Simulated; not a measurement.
**Ga3Sb2N: the cell at several levels of theory**

Cell and atoms of Ga3Sb2N, ordered on the zincblende lattice (I-4m2) with 6 atoms a cell are relaxed in turn with PBE and r2SCAN. This is a trial cell built on a prototype, not taken from a measured structure, and it needn't be the compound's ground state.

Program: an electronic-structure code. PAW datasets, plane waves, zero pressure. The calculation is spin-unpolarised, and the structure need not be a phase that has been made.

## Step 1: Starting point

This is the cell as the run starts from it, not yet at rest; its lengths are not the crystal's.

Space group I-4m2 (No. 119), tetragonal; a = 3.808 Å, c = 16.157 Å in the conventional setting, 19.53 Å³ an atom. N has 4 Ga at 2.33 Å; Ga has 2 N at 2.33 Å and 2 Sb at 2.33 Å; Sb has 4 Ga at 2.33 Å; Ga has 4 Sb at 2.33 Å.

As a file:

```
CELL_PARAMETERS angstrom
-1.90410 1.90410 8.07840
1.90410 -1.90410 8.07840
1.90410 1.90410 -8.07840
ATOMIC_POSITIONS crystal
N 0.00000 0.00000 0.00000
Ga 0.58333 0.08333 0.50000
Sb 0.66667 0.66667 0.00000
Ga 0.25000 0.75000 0.50000
Sb 0.33333 0.33333 0.00000
Ga 0.91667 0.41667 0.50000
```

## Step 2: PBE: cell and atoms

input.yaml reads:

```yaml
crystal:
  lattice:
    - [-1.9040972433, 1.9040972433, 8.0784004366]
    - [1.9040972433, -1.9040972433, 8.0784004366]
    - [1.9040972433, 1.9040972433, -8.0784004366]
  atoms:
    - { symbol: "N", position: [0.0, 0.0, 0.0] }
    - { symbol: Ga, position: [0.5833333333, 0.0833333333, 0.5] }
    - { symbol: Sb, position: [0.6666666667, 0.6666666667, 0.0] }
    - { symbol: Ga, position: [0.25, 0.75, 0.5] }
    - { symbol: Sb, position: [0.3333333333, 0.3333333333, 0.0] }
    - { symbol: Ga, position: [0.9166666667, 0.4166666667, 0.5] }
kpoints:
  mp_grid: { grid: [8, 8, 8] }
hamiltonian:
  xc: pbe
scf:
  occupations: { method: fermi_dirac, width: 0.02 }
relax:
  f_tol: 0.005
  cell: {}
```

On the command line:

```bash
$ dft run input.yaml --threads 4 --pin off --max-ram 6451MiB --backend cpu --events-out ev --progress --plain --runs-dir out
```

Log:

```text
Warning: RAYON_NUM_THREADS=4 ignored (pool sized by the plan → 4); use --threads N
basis.fft_grid_basis auto: the FFT boxes are laid along the combinations [[1, 0, 1], [0, 1, 1], [0, 0, 1]] of the cell's own vectors, 3.808, 3.808 and 8.515 Å long. The dense box has 27×27×60 points. Along the cell's own vectors, as sized, it would have 60×60×60, 4.94 times as many. Of the 8 symmetry operations that the crystal satisfies within crystal.symmetry.tolerance (time reversal apart; of a slab, those that keep its plane) the dense box along the cell's own vectors carries 8, and the one as laid loses 6 of those. basis.fft_grid_basis: typed keeps the cell's own vectors: state it where this run's energies or levels are differenced outside the engine with another run's, or held beside a run that keeps those vectors.
Engine: dft, x86_64-unknown-linux-gnu
Pseudopotentials: kind: paw
Pseudopotential: N, paw, valence charge 5, recommended cutoff 420 eV (normal), N.paw
Pseudopotential: Ga, paw, valence charge 13, recommended cutoff 420 eV (normal), Ga.paw
Pseudopotential: Sb, paw, valence charge 15, recommended cutoff 420 eV (normal), Sb.paw
Functional definition: PBE
  parameter kappa = 0.804
  parameter beta = 0.06672455060314922
  exchange = pbe_x(kappa = kappa, mu = beta*pi^2/3)
  correlation = pbe_c(beta = beta)
Crystal: 6 atoms, lattice volume = 117.156 Å³
Basis set: ecut = 420 eV, 2287 PW (Γ), FFT grids on a1+a3, a2+a3, a3, exchange–correlation on 54×54×120 points (8 copies of the dense FFT grid, shifted against one another)
Bands: 45, of which v1, the nominal top of the filled ones, is band 37 counted from 1 (36 counted from 0)
Symmetry: 8 space group operations
Space group: I-4m2 (ITA 119), of the structure as read, at distance tolerance 4.9e-5 Å
k-points: 59 of 512 (time reversal used)
Non-local potential: N, projectors of the file, l = 0: 2, l = 1: 2, l = 2: 1
Non-local potential: Ga, projectors of the file, l = 0: 2, l = 1: 2, l = 2: 3, l = 3: 1
Non-local potential: Sb, projectors of the file, l = 0: 2, l = 1: 2, l = 2: 2, l = 3: 2
PAW form: soft (Blöchl's): semilocal exchange-correlation on the pseudo side does not see the compensation charge
PAW one-centre angular grid: N, 110 points (default); XC on 64 Gauss nodes
PAW one-centre angular grid: Ga, 590 points (default); XC on 64 Gauss nodes
PAW one-centre angular grid: Sb, 590 points (default); XC on 64 Gauss nodes
Initial density: superposition of atomic densities (neutral atoms: chi_scale 0, normalization atom), corrected by the library's trained network
Initial wavefunctions: pseudopotential atomic-orbital guess
Functional: x = pbe(κ = 0.804, μ = 0.2195149727645171), c = pbe(β = 0.06672455060314922)
SCF iter   1: F=—  HF=-24697.025213 eV  |F-HF|=—  |Δ(HF+E_count)|=         —  Δρ=2.15e-3  dr2=1.30e-2  ethr=1.77e-3  ⟨swp⟩=6.8  Hψ=10705  notcnv=0  defer=2
preconditioner: auto → Resta (q_TF=auto, 2.527 Å⁻¹)  ε∞=3.2  [insulator: Δε(μ)=0.391 eV  Ē_g=19.807 eV  σ=0.020 eV  W_gap=1.00  n_scr=34 (ndim 8)  ℏωp=29.5 eV  f_vac=0.034  D(μ)=0.00/eV (n_scr^D=0)  ε∞_Penn≈3.2]
SCF iter   2: F=—  HF=-24697.023361 eV  |F-HF|=—  |Δ(HF+E_count)|=   1.85e-3  Δρ=1.36e-3  dr2=2.19e-3  ethr=1.75e-5  ⟨swp⟩=2.7  Hψ=5175  notcnv=0  defer=134
SCF iter   3: F=—  HF=-24697.023408 eV  |F-HF|=—  |Δ(HF+E_count)|=   4.77e-5  Δρ=8.01e-4  dr2=1.12e-3  ethr=2.95e-6  ⟨swp⟩=2.0  Hψ=3491  notcnv=0  defer=134
SCF iter   4: F=—  HF=-24697.023438 eV  |F-HF|=—  |Δ(HF+E_count)|=   2.96e-5  Δρ=3.06e-4  dr2=1.47e-4  ethr=1.52e-6  ⟨swp⟩=2.0  Hψ=2900  notcnv=0  defer=134
SCF iter   5: F=—  HF=-24697.023465 eV  |F-HF|=—  |Δ(HF+E_count)|=   2.74e-5  Δρ=1.05e-4  dr2=1.51e-5  ethr=1.99e-7  ⟨swp⟩=2.4  Hψ=3721  notcnv=0  defer=134
SCF iter   6: F=—  HF=-24697.023518 eV  |F-HF|=—  |Δ(HF+E_count)|=   5.30e-5  Δρ=4.19e-5  dr2=2.32e-6  ethr=2.04e-8  ⟨swp⟩=2.1  Hψ=4099  notcnv=0  defer=134
SCF iter   7: F=—  HF=-24697.023520 eV  |F-HF|=—  |Δ(HF+E_count)|=   1.89e-6  Δρ=1.40e-5  dr2=2.22e-7  ethr=3.14e-9  ⟨swp⟩=2.0  Hψ=4114  notcnv=0  defer=134
SCF iter   8: F=-24697.023520 eV  HF=-24697.023520 eV  |F-HF|=8.07e-9  |Δ(HF+E_count)|=   1.37e-7  Δρ=6.73e-6  dr2=3.93e-8  ethr=1.35e-10  ⟨swp⟩=5.0  Hψ=10072  notcnv=0
SCF 1 converged in 8 iterations: F = -24697.023520 eV  dr2 = 3.93e-8
relax step   1: F+E_penalty+E_count = -24697.02352031 eV  Δ(F+E_penalty+E_count) = +0.000e0 eV  max|allowed force component| = 5.997e0 eV/Å  Δτ_max = 0.0000 Å  P = +25.212 GPa  Ω = 117.156 Å³  (8 SCF iters, dr2 threshold 1.00e-7 eV, accepted)
Crystal: 6 atoms, lattice volume = 125.659 Å³
Basis set: ecut = 420 eV, 2511 PW (Γ), FFT grids on a1+a3, a2+a3, a3, exchange–correlation on 54×54×120 points (8 copies of the dense FFT grid, shifted against one another)
Initial density: handed on by an earlier stage of this run
Initial wavefunctions: those handed on with the density
iter 1 solved again at ethr=2.76e-4 eV; its pass at ethr=3.10e-3 eV (dr2=2.04e-1 eV) is discarded
SCF iter   1: F=—  HF=-24699.825100 eV  |F-HF|=—  |Δ(HF+E_count)|=         —  Δρ=1.76e-2  dr2=2.06e-1  ethr=2.76e-4  ⟨swp⟩=1.9  Hψ=13357  notcnv=0
preconditioner: auto → LDOS  [insulator: Δε(μ)=0.053 eV  Ē_g=19.476 eV  σ=0.020 eV  W_gap=0.55  n_scr=42 (ndim 8)  ℏωp=28.5 eV  f_vac=0.043  D(μ)=0.58/eV (n_scr^D=2)  ε∞_Penn≈3.1  β→1.0]
SCF iter   2: F=—  HF=-24699.840763 eV  |F-HF|=—  |Δ(HF+E_count)|=   1.57e-2  Δρ=8.81e-3  dr2=2.05e-1  ethr=2.76e-4  ⟨swp⟩=4.1  Hψ=5239  notcnv=0  defer=6
preconditioner: auto → Resta (q_TF=auto, 2.498 Å⁻¹)  ε∞=3.9  [insulator: Δε(μ)=0.097 eV  Ē_g=14.396 eV  σ=0.020 eV  W_gap=0.60  n_scr=42 (ndim 8)  ℏωp=24.3 eV  f_vac=0.032  D(μ)=0.17/eV (n_scr^D=0)  ε∞_Penn≈3.9  β→0.5]
SCF iter   3: F=—  HF=-24699.793996 eV  |F-HF|=—  |Δ(HF+E_count)|=   4.68e-2  Δρ=3.40e-3  dr2=9.40e-3  ethr=2.76e-4  ⟨swp⟩=3.0  Hψ=4838  notcnv=0  defer=113
SCF iter   4: F=—  HF=-24699.794476 eV  |F-HF|=—  |Δ(HF+E_count)|=   4.80e-4  Δρ=9.55e-4  dr2=1.52e-3  ethr=1.27e-5  ⟨swp⟩=2.0  Hψ=3830  notcnv=0  defer=148
SCF iter   5: F=—  HF=-24699.794567 eV  |F-HF|=—  |Δ(HF+E_count)|=   9.10e-5  Δρ=4.86e-4  dr2=3.04e-4  ethr=2.05e-6  ⟨swp⟩=2.0  Hψ=3703  notcnv=0  defer=148
SCF iter   6: F=—  HF=-24699.794615 eV  |F-HF|=—  |Δ(HF+E_count)|=   4.86e-5  Δρ=1.35e-4  dr2=3.57e-5  ethr=4.10e-7  ⟨swp⟩=2.0  Hψ=3785  notcnv=0  defer=148
SCF iter   7: F=—  HF=-24699.794635 eV  |F-HF|=—  |Δ(HF+E_count)|=   1.98e-5  Δρ=5.26e-5  dr2=4.92e-6  ethr=4.83e-8  ⟨swp⟩=2.0  Hψ=3807  notcnv=0  defer=148
SCF iter   8: F=-24699.794642 eV  HF=-24699.794642 eV  |F-HF|=9.48e-8  |Δ(HF+E_count)|=   6.90e-6  Δρ=1.57e-5  dr2=3.68e-7  ethr=8.11e-10  ⟨swp⟩=3.1  Hψ=11367  notcnv=0
SCF 2 converged in 8 iterations: F = -24699.794642 eV  dr2 = 3.68e-7
relax step   2: F+E_penalty+E_count = -24699.79464190 eV  Δ(F+E_penalty+E_count) = -2.771e0 eV  max|allowed force component| = 2.950e0 eV/Å  Δτ_max = 0.1949 Å  P = +10.790 GPa  Ω = 125.659 Å³  energy of the carried Pulay correction = -6.308e-3 eV  (8 SCF iters, dr2 threshold 6.00e-7 eV, accepted)
Crystal: 6 atoms, lattice volume = 131.285 Å³
Basis set: ecut = 420 eV, 2553 PW (Γ), FFT grids on a1+a3, a2+a3, a3, exchange–correlation on 54×54×120 points (8 copies of the dense FFT grid, shifted against one another)
iter 1 solved again at ethr=3.31e-4 eV; its pass at ethr=3.10e-3 eV (dr2=2.45e-1 eV) is discarded
SCF iter   1: F=—  HF=-24700.941954 eV  |F-HF|=—  |Δ(HF+E_count)|=         —  Δρ=1.80e-2  dr2=2.45e-1  ethr=3.31e-4  ⟨swp⟩=1.9  Hψ=13474  notcnv=0
preconditioner: auto → LDOS  [metal: Δε(μ)=0.042 eV  Ē_g=14.371 eV  σ=0.020 eV  W_gap=0.42  n_scr=42 (ndim 8)  ℏωp=23.8 eV  f_vac=0.044  D(μ)=1.84/eV (n_scr^D=4)  β→1.0]
SCF iter   2: F=—  HF=-24700.928076 eV  |F-HF|=—  |Δ(HF+E_count)|=   1.39e-2  Δρ=6.43e-3  dr2=4.63e-2  ethr=3.31e-4  ⟨swp⟩=3.9  Hψ=5301  notcnv=0
SCF iter   3: F=—  HF=-24700.915120 eV  |F-HF|=—  |Δ(HF+E_count)|=   1.30e-2  Δρ=2.43e-3  dr2=6.57e-3  ethr=6.25e-5  ⟨swp⟩=3.5  Hψ=5312  notcnv=0  defer=56
SCF iter   4: F=—  HF=-24700.910361 eV  |F-HF|=—  |Δ(HF+E_count)|=   4.76e-3  Δρ=6.32e-4  dr2=9.81e-4  ethr=8.87e-6  ⟨swp⟩=2.3  Hψ=4680  notcnv=0  defer=76
SCF iter   5: F=—  HF=-24700.910290 eV  |F-HF|=—  |Δ(HF+E_count)|=   7.11e-5  Δρ=1.26e-4  dr2=2.67e-5  ethr=1.33e-6  ⟨swp⟩=2.0  Hψ=2993  notcnv=0  defer=76
SCF iter   6: F=—  HF=-24700.910313 eV  |F-HF|=—  |Δ(HF+E_count)|=   2.28e-5  Δρ=4.80e-5  dr2=3.82e-6  ethr=3.61e-8  ⟨swp⟩=2.0  Hψ=4176  notcnv=0  defer=76
SCF iter   7: F=-24700.910313 eV  HF=-24700.910313 eV  |F-HF|=2.70e-8  |Δ(HF+E_count)|=   3.29e-8  Δρ=1.08e-5  dr2=1.00e-7  ethr=8.11e-10  ⟨swp⟩=5.1  Hψ=11008  notcnv=0
SCF 3 converged in 7 iterations: F = -24700.910313 eV  dr2 = 1.00e-7
relax step   3: F+E_penalty+E_count = -24700.91031255 eV  Δ(F+E_penalty+E_count) = -1.116e0 eV  max|allowed force component| = 9.584e-1 eV/Å  Δτ_max = 0.1963 Å  P = +3.686 GPa  Ω = 131.285 Å³  energy of the carried Pulay correction = -1.025e-2 eV  (7 SCF iters, dr2 threshold 6.00e-7 eV, accepted)
[... from here on, the SCF cycles and remarks between the steps are left out ...]
relax step   4: F+E_penalty+E_count = -24701.08926494 eV  Δ(F+E_penalty+E_count) = -1.790e-1 eV  max|allowed force component| = 2.736e-1 eV/Å  Δτ_max = 0.0955 Å  P = +0.999 GPa  Ω = 134.702 Å³  energy of the carried Pulay correction = -1.255e-2 eV  (7 SCF iters, dr2 threshold 6.00e-7 eV, accepted)
relax step   5: F+E_penalty+E_count = -24701.10481626 eV  Δ(F+E_penalty+E_count) = -1.555e-2 eV  max|allowed force component| = 6.472e-2 eV/Å  Δτ_max = 0.0337 Å  P = +0.121 GPa  Ω = 136.131 Å³  energy of the carried Pulay correction = -1.350e-2 eV  (6 SCF iters, dr2 threshold 6.00e-7 eV, accepted)
relax step   6: F+E_penalty+E_count = -24701.10689832 eV  Δ(F+E_penalty+E_count) = -2.082e-3 eV  max|allowed force component| = 5.005e-2 eV/Å  Δτ_max = 0.0138 Å  P = +0.095 GPa  Ω = 136.118 Å³  energy of the carried Pulay correction = -1.349e-2 eV  (6 SCF iters, dr2 threshold 2.62e-7 eV, accepted)
relax step   7: F+E_penalty+E_count = -24701.10672102 eV  Δ(F+E_penalty+E_count) = +1.773e-4 eV  max|allowed force component| = 6.748e-2 eV/Å  Δτ_max = 0.0086 Å  P = -0.144 GPa  Ω = 136.594 Å³  energy of the carried Pulay correction = -1.380e-2 eV  (6 SCF iters, dr2 threshold 1.57e-7 eV, accepted)
relax step   8: F+E_penalty+E_count = -24701.10757527 eV  Δ(F+E_penalty+E_count) = -8.543e-4 eV  max|allowed force component| = 1.198e-3 eV/Å  Δτ_max = 0.0084 Å  P = -0.049 GPa  Ω = 136.456 Å³  energy of the carried Pulay correction = -1.371e-2 eV  (5 SCF iters, dr2 threshold 2.85e-7 eV, accepted)
relax step   9: F+E_penalty+E_count = -24701.10767852 eV  Δ(F+E_penalty+E_count) = -1.032e-4 eV  max|allowed force component| = 3.952e-3 eV/Å  Δτ_max = 0.0007 Å  P = -0.026 GPa  Ω = 136.406 Å³  energy of the carried Pulay correction = -1.368e-2 eV  (5 SCF iters, dr2 threshold 1.65e-8 eV, accepted)
relax step  10: F+E_penalty+E_count = -24701.13318012 eV  Δ(F+E_penalty+E_count) = -2.550e-2 eV  max|allowed force component| = 3.777e-3 eV/Å  Δτ_max = 0.0000 Å  P = +0.185 GPa  Ω = 136.406 Å³  stress off target by 3.14e-1 GPa  SCF on the basis re-selected at this cell (its energy is not comparable with the rows above)  (9 SCF iters)
relax step  11: F+E_penalty+E_count = -24701.13340952 eV  Δ(F+E_penalty+E_count) = -2.294e-4 eV  max|allowed force component| = 9.543e-3 eV/Å  Δτ_max = 0.0007 Å  P = +0.024 GPa  Ω = 136.772 Å³  energy of the carried Pulay correction = -2.762e-4 eV  (5 SCF iters, dr2 threshold 2.46e-7 eV, accepted)
relax step  12: F+E_penalty+E_count = -24701.13339727 eV  Δ(F+E_penalty+E_count) = +1.224e-5 eV  max|allowed force component| = 1.648e-3 eV/Å  Δτ_max = 0.0010 Å  P = +0.008 GPa  Ω = 136.818 Å³  energy of the carried Pulay correction = -3.059e-4 eV  (5 SCF iters, dr2 threshold 5.69e-9 eV, accepted)
iter 1 solved again at ethr=4.28e-7 eV; its pass at ethr=3.10e-3 eV (dr2=3.17e-4 eV) is discarded
SCF iter   1: F=—  HF=-24701.133465 eV  |F-HF|=—  |Δ(HF+E_count)|=         —  Δρ=8.28e-5  dr2=2.44e-7  ethr=4.28e-7  ⟨swp⟩=3.0  Hψ=17101  notcnv=0
eigensolver tolerance schedule: the retry pair's looser diagonalisation over-reported the residual by 1298.53 of it (diagonalisation noise at 0.22 of the residual, at the tolerance the schedule requests for it); recorded, not acted on — ethr = c·dr2/N_el stays at c = 1.0e-1
SCF iter   2: F=—  HF=-24701.133685 eV  |F-HF|=—  |Δ(HF+E_count)|=   2.21e-4  Δρ=5.39e-6  dr2=7.90e-8  ethr=3.30e-10  ⟨swp⟩=3.0  Hψ=5311  notcnv=0
SCF iter   3: F=—  HF=-24701.133685 eV  |F-HF|=—  |Δ(HF+E_count)|=   5.27e-8  Δρ=4.09e-6  dr2=4.53e-8  ethr=1.07e-10  ⟨swp⟩=2.1  Hψ=4035  notcnv=0
SCF iter   4: F=—  HF=-24701.133685 eV  |F-HF|=—  |Δ(HF+E_count)|=   3.09e-8  Δρ=6.88e-7  dr2=1.05e-9  ethr=6.13e-11  ⟨swp⟩=2.0  Hψ=3862  notcnv=0
SCF iter   5: F=—  HF=-24701.133685 eV  |F-HF|=—  |Δ(HF+E_count)|=  1.82e-10  Δρ=3.72e-7  dr2=2.42e-10  ethr=1.42e-12  ⟨swp⟩=2.0  Hψ=4838  notcnv=0
SCF iter   6: F=-24701.133685 eV  HF=-24701.133685 eV  |F-HF|=1.46e-11  |Δ(HF+E_count)|=  1.46e-11  Δρ=9.93e-8  dr2=1.65e-11  ethr=1.00e-12  ⟨swp⟩=5.0  Hψ=9122  notcnv=0
SCF 13 converged in 6 iterations: F = -24701.133685 eV  dr2 = 1.65e-11
relax step  13: F+E_penalty+E_count = -24701.13368535 eV  Δ(F+E_penalty+E_count) = -2.881e-4 eV  max|allowed force component| = 1.661e-3 eV/Å  Δτ_max = 0.0000 Å  P = +0.008 GPa  Ω = 136.818 Å³  stress off target by 8.82e-3 GPa  SCF on the basis re-selected at this cell (its energy is not comparable with the rows above)  (6 SCF iters)
basis re-selected at this cell: Δ(F+E_penalty+E_count) = -2.881e-4 eV, ΔP = +0.000 GPa vs the last step (what re-selecting the basis moved, of the pressure what is left beyond the Pulay correction that the steps carried, after the strain that the cell walked since its last selection, with what the two solves' SCF thresholds leave and, on support functions, any second-order correction that the steps lacked; it is no measure of the basis error at this ecutwfc). This SCF's stress stands 8.82e-3 GPa from its target on what of the cell is left free (relax.cell.stress_tol is 5.00e-2 GPa) and its largest allowed force component is 1.66e-3 eV/Å (relax.f_tol is 5.00e-3 eV/Å): within both
SCF converged after 6 iterations
Free energy (F): -24701.133685 eV
Harris-Foulkes:  -24701.133685 eV  (|F-HF|=1.46e-11)
Internal energy: -24701.131479 eV  (E = F + TS)
E sigma→0 (E₀):  -24701.132582 eV
Entropy (-TS):   -0.002207 eV (-0.368 meV/atom)
Fermi energy:    8.415888 eV
--- Per-component energies (eV) ---
  E_band       = -541.019098
  E_kinetic    = 885.124339
  E_local      = -9703.944049  (includes V_loc(G=0)·N_el)
  E_nonlocal   = 2046.985822
  E_hartree    = 4458.296883
  E_xc         = -541.415106
  E_vxc        = -439.137569  (∫ρ·V_xc dr)
  E_paw        = -15246.830734  (= ΣΔE_a)
  E_vpaw       = -2246.641284  (= ΣTr[D̂ρ^β])
  E_aug_tail   = -0.000299  (compensation charges beyond the density's cutoff)
  E_ewald      = -6599.348335
  E_smearing   = -0.002207  (= −TS)
  E_closure    = 0.000000  (closes the sum)
  Σ components = -24701.133685   (vs F -24701.133685, Δ=0.00e0)
--- Forces (eV/Å), atoms counted from 1 ---
  atom   1  N     -0.00000000     0.00000000     0.00000000
  atom   2  Ga     0.00000000     0.00000000    -0.00166108
  atom   3  Sb     0.00000000    -0.00000000     0.00130491
  atom   4  Ga    -0.00000000     0.00000000     0.00000000
  atom   5  Sb    -0.00000000    -0.00000000    -0.00130491
  atom   6  Ga     0.00000000     0.00000000     0.00166108
  max |Σ_I F_I| component: 7.33e-17 eV/Å
--- Stress (GPa, compression-positive) ---
        0.008816       0.000000      -0.000000
        0.000000       0.008816       0.000000
        0.000000       0.000000       0.007518
  P = ⅓ Tr σ = 0.0084 GPa (0.084 kbar)
--- Relaxed structure (11 steps of the walk, 11 accepted, 2 SCFs on fresh bases) ---
  F+E_penalty+E_count = -24701.13368535 eV   max|allowed force component| = 1.661e-3 eV/Å   (the final SCF, on the basis selected at the relaxed cell)
  cell:  # Å, volume = 136.8182 Å³
    - [-1.9752949594971072, 1.9752949594971072, 8.766376207751883]
    - [1.9752949594971072, -1.9752949594971072, 8.766376207751883]
    - [1.9752949594971072, 1.9752949594971072, -8.766376207751883]
  atoms:
    - { symbol: N, position: [-5.555735047313075e-19, -5.555735047313056e-19, 1.869105191758764e-33] }
    - { symbol: Ga, position: [0.5503525270857275, 0.05035252708572734, 0.5000000000000001] }
    - { symbol: Sb, position: [0.6532403501555136, 0.6532403501555136, -8.347828400858447e-33] }
    - { symbol: Ga, position: [0.24999999999999997, 0.7500000000000001, 0.5000000000000001] }
    - { symbol: Sb, position: [0.34675964984448604, 0.34675964984448604, -7.200161500325153e-34] }
    - { symbol: Ga, position: [0.9496474729142725, 0.4496474729142726, 0.5] }
```

Run time: 3 min. Hardware: 4 threads of Intel Xeon at 2.50GHz (Skylake/Cascade Lake), shared host; peak memory 0.65 GiB.

Ionic steps:

```csv
step,energy change (meV/atom),largest force (eV/Å),pressure (GPa),volume (Å³/atom)
1,0.0,5.9972,25.21,19.526
2,-461.9,2.9497,10.79,20.943
3,-647.8,0.9584,3.69,21.881
4,-677.6,0.2736,1.00,22.450
5,-680.2,0.0647,0.12,22.688
6,-680.6,0.0500,0.09,22.686
7,-680.5,0.0675,-0.14,22.766
8,-680.7,0.0012,-0.05,22.743
9,-680.7,0.0040,-0.03,22.734
10,-684.9,0.0038,0.18,22.734
11,-685.0,0.0095,0.02,22.795
12,-685.0,0.0016,0.01,22.803
13,-685.0,0.0017,0.01,22.803
```

Step 10 solves the same cell on a plane-wave basis chosen anew, so the energy can jump there without a move.

The table lists every geometry solved, with passes on a fresh basis, whose energies don't compare exactly with the rows above.

```
                       before   after    change
                a (Å)   3.808   3.951   +3.74 %
                c (Å)  16.157  17.533   +8.52 %
     volume (Å³/atom)  19.526  22.803  +16.78 %
shortest distance (Å)   2.332   2.164   -7.22 %
          space group   I-4m2   I-4m2      same
```

(Continued in part 2 of 2.)
